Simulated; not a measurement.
# RaCl2 (CdI2 type): other levels of theory at one geometry, part 2 of 2

Task: rerun one cell of RaCl2 (CdI2 type) with changes to the functional and spin–orbit coupling, and weigh what each level gives against its time. The cell was built by placing the elements on the sites of a structure type; the runs don't test whether it is the stable form.

DFT at several levels, plane waves, PAW. Earlier steps stand in the parts before.

## 5. LDA

The input, input.yaml:

```yaml
crystal:
  lattice:
    - [4.961713334, 0.0, 0.0]
    - [-2.480856667, 4.2969697936, 0.0]
    - [0.0, 0.0, 7.2799119293]
  atoms:
    - { symbol: Ra, position: [0.0, 0.0, 0.0] }
    - { symbol: Cl, position: [0.3333333333, 0.6666666667, 0.1897681485] }
    - { symbol: Cl, position: [0.6666666667, 0.3333333333, 0.8102318515] }
basis:
  ecutwfc: 600
  ecutrho_ratio: 5
kpoints:
  mp_grid: { grid: [6, 6, 4] }
hamiltonian:
  xc: lda
scf:
  occupations: { method: gaussian, width: 0.05 }
output:
  forces: true
  stress: true
  eigenvalues: true
  populations: true
```

The log of the run:

```text
Warning: RAYON_NUM_THREADS=2 ignored (pool sized by the plan → 2); use --threads N
Engine: dft, x86_64-unknown-linux-gnu
Pseudopotentials: kind: paw
Pseudopotential: Ra, paw, valence charge 20, recommended cutoff 540 eV (normal), Ra.paw
Pseudopotential: Cl, paw, valence charge 7, recommended cutoff 420 eV (normal), Cl.paw
Functional definition: SPW92
  exchange = slater_x
  correlation = pw_c
Crystal: 3 atoms, lattice volume = 155.210 Å³
Basis set: ecut = 600 eV, 5177 PW (Γ)
Bands: 21, of which v1, the nominal top of the filled ones, is band 17 counted from 1 (16 counted from 0)
Symmetry: 12 space group operations
Space group: P-3m1 (ITA 164), of the structure as read, at distance tolerance 5.4e-5 Å
k-points: 24 of 144
Non-local potential: Ra, projectors of the file, l = 0: 3, l = 1: 3, l = 2: 3, l = 3: 3
Non-local potential: Cl, projectors of the file, l = 0: 2, l = 1: 2, l = 2: 2
PAW form: soft (Blöchl's): semilocal exchange-correlation on the pseudo side does not see the compensation charge
PAW frozen core: Ra, regenerated for the run's functional, and the local potential with it (the file was generated under x = pbe(κ = 0.804, μ = 0.2195149727645171), c = pbe(β = 0.06672455060314922))
PAW frozen core: Cl, regenerated for the run's functional, and the local potential with it (the file was generated under x = pbe(κ = 0.804, μ = 0.2195149727645171), c = pbe(β = 0.06672455060314922))
PAW one-centre angular grid: Ra, 590 points (default); XC on 64 Gauss nodes
PAW one-centre angular grid: Cl, 110 points (default); XC on 64 Gauss nodes
Initial density: superposition of atomic densities (chi_scale 0.1, normalization cell, long waves kept (reshape's long-wave potential 0.08 eV rms))
Initial wavefunctions: pseudopotential atomic-orbital guess
Functional: x = slater, c = lda
SCF iter   1: F=—  HF=-17106.024270 eV  |F-HF|=—  |Δ(HF+E_count)|=         —  Δρ=4.77e-2  dr2=9.39e0  ethr=3.10e-3  ⟨swp⟩=11.8  Hψ=3757  notcnv=0
preconditioner: auto → Resta (q_TF=auto, 2.118 Å⁻¹)  ε∞=2.7  [insulator: Δε(μ)=3.562 eV  Ē_g=10.882 eV  σ=0.050 eV  W_gap=1.00  n_scr=22 (ndim 8)  ℏωp=14.0 eV  f_vac=0.278  D(μ)=0.00/eV (n_scr^D=0)  ε∞_Penn≈2.7]
SCF iter   2: F=—  HF=-17102.984063 eV  |F-HF|=—  |Δ(HF+E_count)|=    3.04e0  Δρ=1.38e-2  dr2=9.01e-1  ethr=3.10e-3  ⟨swp⟩=4.9  Hψ=1500  notcnv=0
SCF iter   3: F=—  HF=-17102.605820 eV  |F-HF|=—  |Δ(HF+E_count)|=   3.78e-1  Δρ=6.01e-3  dr2=1.45e-1  ethr=2.65e-3  ⟨swp⟩=4.7  Hψ=1036  notcnv=0
SCF iter   4: F=—  HF=-17102.549947 eV  |F-HF|=—  |Δ(HF+E_count)|=   5.59e-2  Δρ=1.61e-3  dr2=7.12e-3  ethr=4.27e-4  ⟨swp⟩=4.6  Hψ=1078  notcnv=0  defer=1
SCF iter   5: F=—  HF=-17102.552392 eV  |F-HF|=—  |Δ(HF+E_count)|=   2.44e-3  Δρ=4.29e-4  dr2=5.88e-4  ethr=2.09e-5  ⟨swp⟩=2.4  Hψ=794  notcnv=0
SCF iter   6: F=—  HF=-17102.553179 eV  |F-HF|=—  |Δ(HF+E_count)|=   7.88e-4  Δρ=8.77e-5  dr2=2.66e-5  ethr=1.73e-6  ⟨swp⟩=2.4  Hψ=762  notcnv=0
SCF iter   7: F=—  HF=-17102.553272 eV  |F-HF|=—  |Δ(HF+E_count)|=   9.30e-5  Δρ=3.57e-5  dr2=1.97e-6  ethr=7.83e-8  ⟨swp⟩=2.0  Hψ=719  notcnv=0
SCF iter   8: F=—  HF=-17102.553274 eV  |F-HF|=—  |Δ(HF+E_count)|=   1.28e-6  Δρ=7.47e-6  dr2=2.01e-7  ethr=5.79e-9  ⟨swp⟩=2.8  Hψ=886  notcnv=0
SCF iter   9: F=-17102.553274 eV  HF=-17102.553274 eV  |F-HF|=5.49e-9  |Δ(HF+E_count)|=   1.73e-7  Δρ=1.91e-6  dr2=7.62e-9  ethr=2.94e-10  ⟨swp⟩=10.5  Hψ=3450  notcnv=0
SCF 1 converged in 9 iterations: F = -17102.553274 eV  dr2 = 7.62e-9
SCF converged after 9 iterations
Free energy (F): -17102.553274 eV
Harris-Foulkes:  -17102.553274 eV  (|F-HF|=5.49e-9)
Internal energy: -17102.553274 eV  (E = F + TS)
E sigma→0 (E₀):  -17102.553274 eV
Fermi energy:    2.070676 eV
--- Per-component energies (eV) ---
  E_band       = -775.232849
  E_kinetic    = 646.712051
  E_local      = -5159.507563  (includes V_loc(G=0)·N_el)
  E_nonlocal   = 552.583180
  E_hartree    = 2022.698189
  E_xc         = -805.050003
  E_vxc        = -439.645997  (∫ρ·V_xc dr)
  E_paw        = -12333.009514  (= ΣΔE_a)
  E_vpaw       = -420.771237  (= ΣTr[D̂ρ^β])
  E_aug_tail   = 0.000243  (compensation charges beyond the density's cutoff)
  E_ewald      = -2027.675079
  E_core_change = 0.695222  (= ΣΔE_core)
  E_smearing   = -0.000000  (= −TS)
  E_closure    = -0.000000  (closes the sum)
  Σ components = -17102.553274   (vs F -17102.553274, Δ=0.00e0)
--- Forces (eV/Å), atoms counted from 1 ---
  atom   1  Ra     0.00000000    -0.00000000     0.00000000
  atom   2  Cl    -0.00000000     0.00000000    -0.30600031
  atom   3  Cl     0.00000000    -0.00000000     0.30600031
  max |Σ_I F_I| component: 5.55e-17 eV/Å
--- Stress (GPa, compression-positive) ---
       -1.928338       0.000000       0.000000
        0.000000      -1.928338      -0.000000
       -0.000000      -0.000000      -0.991818
  P = ⅓ Tr σ = -1.6162 GPa (-16.162 kbar)
--- Band table (eV; the first three rows and the last of 24) ---
  k-point 0: bands = ["-61.0169", "-61.0059", "-61.0059", "-60.9778", "-60.9778", "-27.1276", "-12.3885", "-12.3754", "-8.7490", "-8.7490", "-8.6096", "-1.2652", "-1.2652", "-1.1888", "-0.3788", "-0.3788", "-0.3222", "4.4242", "6.3312", "6.3312", "7.2482"]
  k-point 1: bands = ["-61.0169", "-61.0059", "-61.0059", "-60.9778", "-60.9778", "-27.1276", "-12.3868", "-12.3772", "-8.7490", "-8.7490", "-8.6097", "-1.2623", "-1.2623", "-1.1479", "-0.3895", "-0.3836", "-0.3836", "4.7098", "6.3062", "6.3062", "6.9016"]
  k-point 2: bands = ["-61.0169", "-61.0059", "-61.0059", "-60.9778", "-60.9778", "-27.1276", "-12.3837", "-12.3804", "-8.7490", "-8.7490", "-8.6098", "-1.2593", "-1.2593", "-1.0995", "-0.4633", "-0.3884", "-0.3884", "5.1889", "6.2133", "6.2820", "6.2820"]
  k-point 23: bands = ["-61.0169", "-61.0059", "-61.0059", "-60.9778", "-60.9778", "-27.1168", "-12.4590", "-12.4590", "-8.8882", "-8.6750", "-8.6750", "-1.2527", "-0.7871", "-0.7871", "-0.5035", "-0.5035", "-0.4176", "6.4007", "6.4192", "6.4192", "7.7224"]
--- Löwdin populations: 3 sites ---
  site symbol       q [e]
     0     Ra     18.2906
     1     Cl      7.7437
     2     Cl      7.7437
  spilling = 0.006529 (of n_electrons = 34.000000)
```

Wall time 7.7 s (2 threads of an x86-64 CPU, shared host); peak memory 0.71 GiB.

Read off: volume 51.737 Å³/atom, pressure -1.62 GPa, mesh gap 4.71 eV.

## 6. All levels side by side

The summary covers parts 1 to 2.

| level | mesh | gap on the mesh (eV) | pressure (GPa) | time |
| --- | --- | --- | --- | --- |
| PBE | 6×6×4 | 4.98 | 0.0 | 48 s* |
| LDA | 6×6×4 | 4.71 | -1.6 | 7.7 s |
| PBEsol | 6×6×4 | 4.98 | -0.9 | 11 s |
| PBE+SOC | 6×6×4 | 4.97 | 0.0 | 52 s* |
| r²SCAN | 6×6×4 | 5.71 | -0.1 | 19 s |

Times are on 2 threads of an x86-64 CPU, shared host. * Includes bands or densities of states.

The pressure runs from -1.6 GPa (LDA) to 0.0 GPa (PBE); a negative pressure means that level wants a smaller cell, a positive one a larger cell. The gap is widest with r²SCAN (5.71 eV) and narrowest with LDA (4.71 eV). Spin–orbit coupling alone moves the gap by -0.01 eV. Total energies of different levels have different zeros and can't be compared.

The gaps are Kohn-Sham values of a semilocal functional, not quasiparticle or optical gaps. Such gaps usually fall short of the measured ones.
